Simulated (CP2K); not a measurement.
# GFN1-xTB run of SnHCl3O (SMILES [OH][Sn]([Cl])([Cl])[Cl])

What is the vertical ionisation energy of SnHCl3O at GFN1-xTB? 

Program for the calculation: CP2K 2026.2.

5 further runs of the same task are left out: 3 that didn't finish, 2 set aside as unsound or not needed. Runs told in other sessions of the task aren't counted.

### Step 1. The system as given

The species is SnHCl3O (6 atoms), meant as a singlet with charge 0. SMILES: `[OH][Sn]([Cl])([Cl])[Cl]`. Geometry: relaxed at PBE0-D4/def2-TZVP.

Bond lengths: O1–Sn2 1.932 Å, Sn2–Cl3 2.281 Å, Sn2–Cl4 2.296 Å, Sn2–Cl5 2.296 Å, O1–H6 0.962 Å. Angles: O1–Sn2–Cl3 106.3°, O1–Sn2–Cl4 110.7°, O1–Sn2–Cl5 110.6°, Cl3–Sn2–Cl4 110.5°, Cl3–Sn2–Cl5 110.6°, Cl4–Sn2–Cl5 108.2°, Sn2–O1–H6 113.2°.

### Step 2. The energy at GFN1-xTB

molecule.xyz reads:

```xyz
6

O     -0.674300     0.477500     1.363600
Sn     0.251900    -0.201000    -0.189900
Cl     1.931200    -1.529700     0.595300
Cl    -1.175400    -1.411300    -1.519500
Cl     1.105000     1.525900    -1.439200
H     -1.396100     1.074500     1.143600
```

molecule.inp reads:

```
&GLOBAL
 PROJECT_NAME molecule
 RUN_TYPE ENERGY
 PRINT_LEVEL MEDIUM
&END GLOBAL

&FORCE_EVAL
 METHOD QUICKSTEP
 &DFT
  # Quickstep
  &QS
   METHOD XTB
   EPS_DEFAULT 1.0E-10
   &XTB
    GFN_TYPE 1
    CHECK_ATOMIC_CHARGES F
   &END XTB
  &END QS
  # cluster boundary conditions
  &POISSON
   PERIODIC NONE
   POISSON_SOLVER ANALYTIC
  &END POISSON
  # SCF settings
  &SCF
   SCF_GUESS ATOMIC
   EPS_SCF 1.0E-06
   MAX_SCF 80
   ADDED_MOS 8
   &DIAGONALIZATION
    ALGORITHM STANDARD
   &END DIAGONALIZATION
   &MIXING
    METHOD BROYDEN_MIXING
    ALPHA 0.3
    NBUFFER 8
   &END MIXING
   &SMEAR ON
    METHOD FERMI_DIRAC
    ELECTRONIC_TEMPERATURE [K] 300
   &END SMEAR
  &END SCF
  # extra output
  &PRINT
   &MOMENTS
    PERIODIC F
    REFERENCE COM
    MAX_MOMENT 1
   &END MOMENTS
   &MO ON
    ENERGIES T
    OCCUPATION_NUMBERS T
    NDIGITS 6
    &EACH
     QS_SCF 0
    &END EACH
    ADD_LAST NUMERIC
   &END MO
   &HIRSHFELD OFF
   &END HIRSHFELD
  &END PRINT
 &END DFT
 &SUBSYS
  &CELL
   ABC 11.3 11.1 10.9
   PERIODIC NONE
  &END CELL
  &TOPOLOGY
   COORD_FILE_NAME molecule.xyz
   COORD_FILE_FORMAT XYZ
   &CENTER_COORDINATES
   &END CENTER_COORDINATES
  &END TOPOLOGY
 &END SUBSYS
&END FORCE_EVAL
```

Run with:

```console
$ OMP_NUM_THREADS=1 cp2k.psmp -i molecule.inp > molecule.out 2>&1
```

Standard output:

```text
CP2K| version string:                                       CP2K version 2026.2
[...]
 GLOBAL| Method name                                                        CP2K
[...]
 GLOBAL| Run type                                                         ENERGY
[...]
                             - Atoms:                                          6
[...]
                             - Spherical basis functions:                     42
[...]
 Number of electrons:                                                         32
[...]
     1 NoMix/Diag. 0.30E+00    0.0     1.38104840       -20.4537547778 -2.05E+01
[...]
    26 Broy./Diag. 0.30E+00    0.0     0.00000057       -20.5695710612  2.02E-06
  *** SCF run converged in    26 steps ***
[...]
  Fermi energy:                                                -0.37868026019826
[...]
 TB_DIPOLE| Moment [Debye]         -0.36353834       0.34873985      -1.06584260
 TB_DIPOLE| Derivative [a.u.]       0.00000000       0.00000000       0.00000000
[...]
 ENERGY| Total FORCE_EVAL ( QS ) energy [hartree]            -20.569571061207220
[...]
```

It took 0.36 s on 1 thread of Arm Neoverse V1, shared host; peak memory 0.15 GiB.

### Step 3. The doublet cation at the same level

molecule.xyz is that of step 2.

calc.inp reads:

```
&GLOBAL
   PROJECT calc
   RUN_TYPE ENERGY
   PRINT_LEVEL MEDIUM
&END GLOBAL

&FORCE_EVAL
   METHOD Quickstep
   &DFT
      CHARGE 1
      MULTIPLICITY 2
      UNRESTRICTED_KOHN_SHAM T
      &QS
         METHOD XTB
         EPS_DEFAULT 1.0E-10
         &XTB
            GFN_TYPE 1
            CHECK_ATOMIC_CHARGES F
         &END XTB
      &END QS
      ! no periodic images
      &POISSON
         PERIODIC NONE
         POISSON_SOLVER ANALYTIC
      &END POISSON
      &SCF
         SCF_GUESS ATOMIC
         EPS_SCF 1.0E-06
         MAX_SCF 80
         ADDED_MOS 8
         &DIAGONALIZATION
            ALGORITHM STANDARD
         &END DIAGONALIZATION
         &MIXING
            METHOD BROYDEN_MIXING
            ALPHA 0.3
            NBUFFER 8
         &END MIXING
         &SMEAR ON
            METHOD FERMI_DIRAC
            ELECTRONIC_TEMPERATURE [K] 300
            FIXED_MAGNETIC_MOMENT 1.0
         &END SMEAR
      &END SCF
      ! extra output
      &PRINT
         &MOMENTS
            PERIODIC F
            REFERENCE COM
            MAX_MOMENT 1
         &END MOMENTS
         &MO ON
            ENERGIES T
            OCCUPATION_NUMBERS T
            NDIGITS 6
            &EACH
               QS_SCF 0
            &END EACH
            ADD_LAST NUMERIC
         &END MO
         &HIRSHFELD OFF
         &END HIRSHFELD
      &END PRINT
   &END DFT
   ! structure
   &SUBSYS
      &CELL
         ABC [angstrom] 11.3 11.1 10.9
         PERIODIC NONE
      &END CELL
      &TOPOLOGY
         COORD_FILE_NAME molecule.xyz
         COORD_FILE_FORMAT XYZ
         &CENTER_COORDINATES
         &END CENTER_COORDINATES
      &END TOPOLOGY
   &END SUBSYS
&END FORCE_EVAL
```

Run with:

```console
$ OMP_NUM_THREADS=1 cp2k.psmp calc.inp > calc.out
```

Standard output:

```text
CP2K| version string:                                       CP2K version 2026.2
[...]
 GLOBAL| Method name                                                        CP2K
[...]
 GLOBAL| Run type                                                         ENERGY
[...]
                             - Atoms:                                          6
[...]
                             - Spherical basis functions:                     42
[...]
 Number of electrons:                                                         16
[...]
     1 NoMix/Diag. 0.30E+00    0.0     0.77017461       -19.8654543587 -1.99E+01
[...]
    66 Broy./Diag. 0.30E+00    0.0     0.00000081       -20.0042062285 -7.97E-07
  *** SCF run converged in    66 steps ***
[...]
  Fermi energy:                                                -0.60981000330670
[...]
 TB_DIPOLE| Moment [Debye]          0.35436918      -0.16988032      -2.53856502
 TB_DIPOLE| Derivative [a.u.]       0.00000000       0.00000000       0.00000000
[...]
 ENERGY| Total FORCE_EVAL ( QS ) energy [hartree]            -20.004206228538244
[...]
```

Run time: 0.54 s. Hardware: 1 thread of Arm Neoverse V1, shared host; peak memory 0.15 GiB.

### Step 4. Results

At GFN1-xTB:

| quantity | value |
| --- | --- |
| singlet SnHCl3O: total energy | -20.56957 Eh |
| singlet SnHCl3O: dipole moment (from atomic charges alone) | 1.18 D |
| singlet SnHCl3O: HOMO energy | -12.99 eV |
| singlet SnHCl3O: LUMO energy | -9.43 eV |
| singlet SnHCl3O: HOMO–LUMO gap | 3.56 eV |
| singlet SnHCl3O: dispersion energy | -7.98 kJ/mol |
| doublet cation: total energy | -20.00421 Eh |
| doublet cation: HOMO energy (highest over α and β) | -17.92 eV |
| doublet cation: LUMO energy (lowest over α and β) | -17.92 eV |
| doublet cation: dispersion energy | -7.98 kJ/mol |
| vertical ionisation energy (to the doublet cation) | 15.384 eV |

**Reading.** Removing an electron at fixed nuclei costs 15.38 eV (1484 kJ/mol). No empirical shift is applied, and without it xTB methods put this difference several eV too high. The dipole (singlet SnHCl3O) comes from point charges on the atoms alone, without atomic dipoles, so it is partial. HOMO and LUMO (doublet cation) coincide because both belong to a partly filled level; that is no closing of a gap.
